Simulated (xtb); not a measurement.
# GFN1-xTB run of C2H6AlNO (SMILES OC1[CH2][AlH][NH]1)

What is the vertical singlet–triplet gap of C2H6AlNO at GFN1-xTB? 

Program for the calculation: xtb 6.7.1.

3 further runs of the same task are left out: 2 that didn't finish, 1 set aside as unsound or not needed.

## Step 1: The molecule

The species is C2H6AlNO (11 atoms), meant as a singlet with charge 0. SMILES: `OC1[CH2][AlH][NH]1`. The shape was relaxed beforehand at GFN2-xTB. This is one conformer, not always the lowest.

Bond lengths: O1–C2 1.431 Å, C2–C3 1.533 Å, C3–Al4 2.013 Å, C2–N5 1.462 Å, Al4–N5 1.810 Å, O1–H6 0.965 Å, C2–H7 1.093 Å, C3–H8 1.088 Å, C3–H9 1.091 Å, Al4–H10 1.525 Å, N5–H11 1.010 Å. Some angles: O1–C2–C3 103.4°, O1–C2–N5 108.0°, C3–C2–N5 104.0°, C2–C3–Al4 74.2°, C3–Al4–N5 76.0°, C2–N5–Al4 82.5°, O1–C2–H7 110.5°, C3–C2–H7 116.8°, N5–C2–H7 113.3°, C2–O1–H6 108.9°.

## Step 2: Energy and forces at GFN1-xTB

xtb.inp

```
$chrg 0
$spin 0
$end
```

struc.xyz

```xyz
11

O     -1.30429    -0.60137     0.01029
C     -0.22019     0.09027     0.63876
C      0.98635    -0.81467     0.36379
Al     0.56838     0.08770    -1.38691
N      0.05856     1.29578    -0.13980
H     -2.08129    -0.02952     0.00819
H     -0.45321     0.29726     1.68679
H      0.76346    -1.85101     0.60906
H      1.84532    -0.48423     0.94978
H      0.33660    -0.17546    -2.87087
H     -0.43439     2.12825     0.15162
```

Started as:

```bash
$ xtb struc.xyz --json --gfn1 --grad --input xtb.inp | tee struc.out
```

Standard output:

```text
* xtb version 6.7.1
[...]
[WARNING] Please study the warnings concerning your input carefully
-1- prog_main_parseArguments: The use of '--gfn1' is discouraged, please use '--gfn 1' next time
########################################################################
[...]
          :  # basis functions                  38          :
[...]
          :  # electrons                        28          :
[...]
          :  Hamiltonian                  GFN1-xTB          :
[...]
          :  net charge                          0          :
          :  unpaired electrons                  0          :
[...]
   *** convergence criteria satisfied after 9 iterations ***
[...]
         ::                     SUMMARY                     ::
         :::::::::::::::::::::::::::::::::::::::::::::::::::::
         :: total energy             -16.614368528217 Eh    ::
         :: gradient norm              0.032781022103 Eh/a0 ::
         :: HOMO-LUMO gap              3.965990778618 eV    ::
         ::.................................................::
         :: SCC energy               -16.747289727164 Eh    ::
         :: -> electrostatic           0.069863009647 Eh    ::
         :: repulsion energy           0.136360242237 Eh    ::
         :: dispersion energy         -0.003439043290 Eh    ::
         :: halogen bond corr.         0.000000000000 Eh    ::
         :: add. restraining           0.000000000000 Eh    ::
         :: total charge               0.000000000000 e     ::
         :::::::::::::::::::::::::::::::::::::::::::::::::::::
[...]
        14        2.0000           -0.3687832             -10.0351 (HOMO)
        15                         -0.2230357              -6.0691 (LUMO)
[...]
     #   Z sym  total        # sym  WBO       # sym  WBO       # sym  WBO
 ---------------------------------------------------------------------------
     1   8      2.074 --     2      0.878     6      0.862     4      0.259
     2   6      3.882 --     3      0.987     5      0.976     7      0.968
                             1      0.878
     3   6      3.924 --     2      0.987     8      0.953     9      0.947
                             4      0.849    10      0.104
     4  13      3.025 --     5      0.933     3      0.849    10      0.820
                             1      0.259
     5   7      3.015 --     2      0.976     4      0.933    11      0.922
     6   1      0.902 --     1      0.862
     7   1      1.011 --     2      0.968
     8   1      1.002 --     3      0.953
     9   1      1.005 --     3      0.947
    10   1      0.999 --     4      0.820     3      0.104
[...]
          | TOTAL ENERGY              -16.614368528217 Eh   |
          | GRADIENT NORM               0.032781022103 Eh/α |
          | HOMO-LUMO GAP               3.965990778618 eV   |
           -------------------------------------------------
[...]
```

Standard error:

```text
normal termination of xtb
```

Wall time 0.026 s (1 thread of Arm Neoverse V1, shared host).

## Step 3: The triplet: a single-point energy at GFN1-xTB

.CHRG

```
0
```

.UHF

```
2
```

struc.xyz

```xyz
11

O     -1.30429000    -0.60136500     0.01029200
C     -0.22018800     0.09026800     0.63876100
C      0.98634600    -0.81467100     0.36379000
Al     0.56837600     0.08769700    -1.38690600
N      0.05856500     1.29577600    -0.13980300
H     -2.08128800    -0.02952300     0.00818900
H     -0.45320800     0.29725900     1.68678600
H      0.76345900    -1.85100700     0.60905600
H      1.84531900    -0.48422800     0.94977900
H      0.33659900    -0.17546000    -2.87086800
H     -0.43438900     2.12825400     0.15162400
```

Started as:

```bash
$ xtb --gfn 1 --scc --dipole -- struc.xyz > out.txt
```

Standard output:

```text
* xtb version 6.7.1
[...]
          :  # basis functions                  38          :
[...]
          :  # electrons                        28          :
[...]
          :  Hamiltonian                  GFN1-xTB          :
[...]
          :  net charge                          0          :
          :  unpaired electrons                  2          :
[...]
   *** convergence criteria satisfied after 15 iterations ***
[...]
         ::                     SUMMARY                     ::
         :::::::::::::::::::::::::::::::::::::::::::::::::::::
         :: total energy             -16.445850829612 Eh    ::
         :: gradient norm              0.131888892607 Eh/a0 ::
         :: HOMO-LUMO gap              2.284579790461 eV    ::
         ::.................................................::
         :: SCC energy               -16.578773455884 Eh    ::
         :: -> electrostatic           0.057505264603 Eh    ::
         :: repulsion energy           0.136361670875 Eh    ::
         :: dispersion energy         -0.003439044603 Eh    ::
         :: halogen bond corr.         0.000000000000 Eh    ::
         :: add. restraining           0.000000000000 Eh    ::
         :: total charge               0.000000000000 e     ::
         :::::::::::::::::::::::::::::::::::::::::::::::::::::
[...]
        15        1.0000           -0.2157151              -5.8699 (HOMO)
        16                         -0.1317583              -3.5853 (LUMO)
[...]
     #   Z sym  total        # sym  WBO       # sym  WBO       # sym  WBO
 ---------------------------------------------------------------------------
     1   8      2.074 --     2      0.899     6      0.861     4      0.233
     2   6      3.877 --     3      1.005     5      0.979     7      0.948
                             1      0.899
     3   6      3.691 --     2      1.005     9      0.956     8      0.948
                             4      0.464     5      0.260
     4  13      2.371 --    10      0.826     5      0.727     3      0.464
                             1      0.233
     5   7      3.059 --     2      0.979    11      0.936     4      0.727
                             3      0.260
     6   1      0.905 --     1      0.861
     7   1      1.007 --     2      0.948
     8   1      1.003 --     3      0.948
     9   1      1.008 --     3      0.956
[...]
          | TOTAL ENERGY              -16.445850829612 Eh   |
          | GRADIENT NORM               0.131888892607 Eh/α |
          | HOMO-LUMO GAP               2.284579790461 eV   |
           -------------------------------------------------
[...]
```

Standard error:

```text
normal termination of xtb
```

Wall time 0.03 s (1 thread of Arm Neoverse V1, shared host).

## Step 4: What came out

At GFN1-xTB:

| quantity | value |
| --- | --- |
| singlet: total energy | -16.61437 Eh |
| singlet: dipole moment | 2.58 D |
| singlet: HOMO energy | -10.04 eV |
| singlet: LUMO energy | -6.07 eV |
| singlet: HOMO–LUMO gap | 3.97 eV |
| singlet: dispersion energy | -9.03 kJ/mol |
| singlet: largest force on an atom | 0.921 eV/Å |
| triplet: total energy | -16.44585 Eh |
| triplet: dipole moment | 5.50 D |
| triplet: HOMO energy (partly filled) | -5.87 eV |
| triplet: LUMO energy | -3.59 eV |
| triplet: dispersion energy | -9.03 kJ/mol |
| vertical energy of the triplet above the singlet | 4.586 eV |

The method runs without spin polarisation, so open shells lack the exchange term that lowers high spin: such gaps come out too high and can have the wrong sign. The largest force (singlet) is 0.92 eV/Å: the shape isn't a stationary point for this species at this level. At this shape the triplet lies 4.59 eV (106 kcal/mol) above the singlet. Mulliken charges (triplet) run from -0.52 on O1 to +0.34 on H6.
